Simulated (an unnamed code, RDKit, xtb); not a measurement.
**Isomers of C4H8BGa, a sample narrowed down**

Which of a sample of isomers of C4H8BGa is the most stable in the gas at 298.15 K, and what are its properties? The sample is small against all isomers, and the most stable one of this formula need not be in it.

The funnel: GFN2-xTB relaxations, single points with a density functional, relaxations at PBE-D3(BJ)/def2-SVP, harmonic vibrations (at GFN2-xTB), and a last energy at a higher level. All values are calculated.

1 further run of the same task is left out (set aside as unsound or not needed).

### Step 1. Candidates

Isomers were taken from a list of plausible structures; this is a sample, not all of them. That gives 4 candidates.

| label | SMILES | spin |
| --- | --- | --- |
| c068 | B[C@@H](C#C)[GaH][CH3] | singlet |
| c278 | [BH2][Ga]([CH3])[CH2]C#C | singlet |
| c615 | B[CH2][GaH][CH2]C#C | singlet |
| c836 | B[CH2][Ga]([CH3])[C]#C | singlet |

Candidates are built by distance geometry, with a force field where one applies, in up to four conformers (letters a to d).

### Step 2. Search with GFN2-xTB

All 8 starts are relaxed the same way. One of them, c615a (taken from a list of positional isomers, embedded by distance geometry and UFF), in full:

The input, start.xyz:

```xyz
14
c615a
C      0.863697     0.385834     0.419331
C     -1.535353     1.459750    -1.801784
C     -2.092250     2.233819    -0.756973
C     -2.576210     2.849382     0.194137
B      0.049449     0.395236     1.762791
Ga    -0.340098     0.357080    -1.452827
H     -0.317582     1.495918     2.213803
H     -0.360422    -0.571675     2.223233
H      1.803067    -0.149574     0.576121
H      1.072971     1.457072     0.061559
H     -0.574898    -0.676620    -1.267721
H     -0.555757     1.990970    -2.213626
H     -2.264415     1.424271    -2.653766
H     -2.969249     3.409547     1.003386
```

The run is started by

```console
xtb start.xyz --gfn 2 --opt
```

The log of the run, shortened:

```text
* xtb version 6.7.1
[...]
          :  # basis functions                  38          :
[...]
          :  # electrons                        30          :
[...]
          :  Hamiltonian                  GFN2-xTB          :
[...]
          :  net charge                          0          :
          :  unpaired electrons                  0          :
[...]
   *** convergence criteria satisfied after 15 iterations ***
[...]
   *** GEOMETRY OPTIMIZATION CONVERGED AFTER 60 ITERATIONS ***
[...]
   *** convergence criteria satisfied after 3 iterations ***
[...]
         ::                     SUMMARY                     ::
         :::::::::::::::::::::::::::::::::::::::::::::::::::::
         :: total energy             -14.945778008543 Eh    ::
         :: gradient norm              0.000599265995 Eh/a0 ::
         :: HOMO-LUMO gap              3.678832996440 eV    ::
         ::.................................................::
         :: SCC energy               -15.216381300093 Eh    ::
         :: -> isotropic ES            0.034631749906 Eh    ::
         :: -> anisotropic ES          0.004189987311 Eh    ::
         :: -> anisotropic XC          0.010845205145 Eh    ::
         :: -> dispersion             -0.008654562195 Eh    ::
         :: repulsion energy           0.270603291550 Eh    ::
         :: add. restraining           0.000000000000 Eh    ::
         :: total charge               0.000000000000 e     ::
         :::::::::::::::::::::::::::::::::::::::::::::::::::::
[...]
        15        2.0000           -0.3762732             -10.2389 (HOMO)
        16                         -0.2410786              -6.5601 (LUMO)
[...]
          | TOTAL ENERGY              -14.945778008543 Eh   |
          | GRADIENT NORM               0.000599265995 Eh/α |
          | HOMO-LUMO GAP               3.678832996440 eV   |
           -------------------------------------------------
[...]
```

### Step 3. Distinct minima at GFN2-xTB

8 of the 8 relaxations converged; 1 ended on a minimum already found. 7 distinct structures remain:

| label | start | SMILES after | spin | energy (kcal/mol) | note |
| --- | --- | --- | --- | --- | --- |
| c068a | drawn | [BH2][CH][C][CH][Ga].[CH4] ‡ | singlet | -29.5 | fell apart |
| c615a | drawn | B[CH2][GaH][CH2]C#C | singlet | 0.0 |  |
| c836a | drawn | B[CH2][Ga]([CH3])[C]#C | singlet | 2.3 |  |
| c836d | drawn | B[CH2][Ga]([CH3])[C]#C | singlet | 2.3 |  |
| c836c | drawn | B[CH2][Ga]([CH3])[C]#C | singlet | 2.8 |  |
| c278a | drawn | [BH2][Ga]([CH3])[CH2]C#C | singlet | 20.0 |  |
| c278b | drawn | [BH2][Ga]([CH3])[CH2]C#C | singlet | 20.7 |  |

‡ marks the bonded skeleton alone, with all bonds drawn single: no Lewis structure was assigned that passes a check against the bond lengths.

### Step 4. Second filter: single points

A choice of the minima (the low ones first, few conformers of a pattern, up to a cap) and the lowest that fell apart get a single point at r2SCAN-D4/def2-SVP on the tight-binding geometry, and one at HF/STO-3G for comparison. The lowest singlets are also tried as triplets at the same geometry (label ending in t). The first, c615a:

The input, input.yaml:

```yaml
crystal:
  periodic: [false, false, false]
  atoms:
    - {symbol: C, position_ang: [0.802496, 0.595383, 0.606279]}
    - {symbol: C, position_ang: [-1.907596, 1.457714, -1.695095]}
    - {symbol: C, position_ang: [-1.826103, 2.669120, -0.918956]}
    - {symbol: C, position_ang: [-1.713635, 3.659747, -0.250357]}
    - {symbol: B, position_ang: [0.015288, 0.080452, 1.816140]}
    - {symbol: Ga, position_ang: [-0.495057, 0.139537, -0.938938]}
    - {symbol: H, position_ang: [-0.781383, 0.770851, 2.334204]}
    - {symbol: H, position_ang: [0.154341, -1.023349, 2.192503]}
    - {symbol: H, position_ang: [1.744547, 0.089910, 0.371213]}
    - {symbol: H, position_ang: [0.917952, 1.680948, 0.520923]}
    - {symbol: H, position_ang: [-0.414047, -1.303850, -1.663315]}
    - {symbol: H, position_ang: [-1.715507, 1.671466, -2.754669]}
    - {symbol: H, position_ang: [-2.912396, 1.022590, -1.614959]}
    - {symbol: H, position_ang: [-1.665950, 4.550491, 0.302691]}
basis:
  gaussian:
    orbitals: def2-SVP
hamiltonian:
  xc: {name: r2SCAN}
  dispersion: d4
scf:
  lower_state_search: off
output:
  orbitals: {seedname: orbitals}
```

The run is started by

```console
dft run input.yaml --threads 2 --pin off --max-ram 5220MiB --events-out events.jsonl --progress --plain --runs-dir runs
```

The log of the run, shortened:

```text
Warning: RAYON_NUM_THREADS=2 ignored (pool sized by the plan → 2); use --threads N
Functional definition: r2SCAN
  name "r2SCAN"
[...]
1605 factors; their error is unknown
[...]
mean field -57316.20894068 eV, -2106.3318282484 hartree, gradient 2.1e-6 eV, S^2 0.000000; 0 other end points of the search recorded, 0 dependent functions left out
reference -57316.20895406 eV, -2106.3318287400 hartree; 34, 34 occupied and 108, 108 virtual orbitals, 1605 factors
Total energy: -57316.29088355 eV, -2106.3348395932 hartree
Checks for a lower state left out: stability, starts, cluster_reference, orbital_swaps, neighbouring_geometries, increment
```

Run time: 1.6 s. Hardware: 2 threads of Intel Xeon 6975P-C (Granite Rapids), shared host.

Relative energies in kcal/mol, each column from its lowest structure that stays in one piece:

| label | SMILES | spin | GFN2-xTB | HF/STO-3G | r2SCAN-D4/def2-SVP |
| --- | --- | --- | --- | --- | --- |
| c068a | [BH2][CH][C][CH][Ga].[CH4] ‡ | singlet | -29.5 | 69.2 | -0.1 |
| c836d | B[CH2][Ga]([CH3])[C]#C | singlet | 2.3 | 0.0 | 0.0 |
| c836a | B[CH2][Ga]([CH3])[C]#C | singlet | 2.3 | 0.1 | 0.1 |
| c615a | B[CH2][GaH][CH2]C#C | singlet | 0.0 | 24.8 | 12.7 |
| c278b | [BH2][Ga]([CH3])[CH2]C#C | singlet | 20.7 | 27.5 | 25.1 |
| c278a | [BH2][Ga]([CH3])[CH2]C#C | singlet | 20.0 | 28.8 | 26.0 |
| c836dt | B[CH2][Ga]([CH3])[C]#C | triplet | – | – | 85.7 |
| c615at | B[CH2][GaH][CH2]C#C | triplet | – | – | 95.1 |

‡ marks the bonded skeleton alone, with all bonds drawn single: no Lewis structure was assigned that passes a check against the bond lengths.

Measured from c836d, GFN2-xTB misplaces c615a by 15 kcal/mol against r2SCAN-D4/def2-SVP, so minima dropped on its energies alone could hide the lowest isomer.

(Continued in part 2 of 3.)
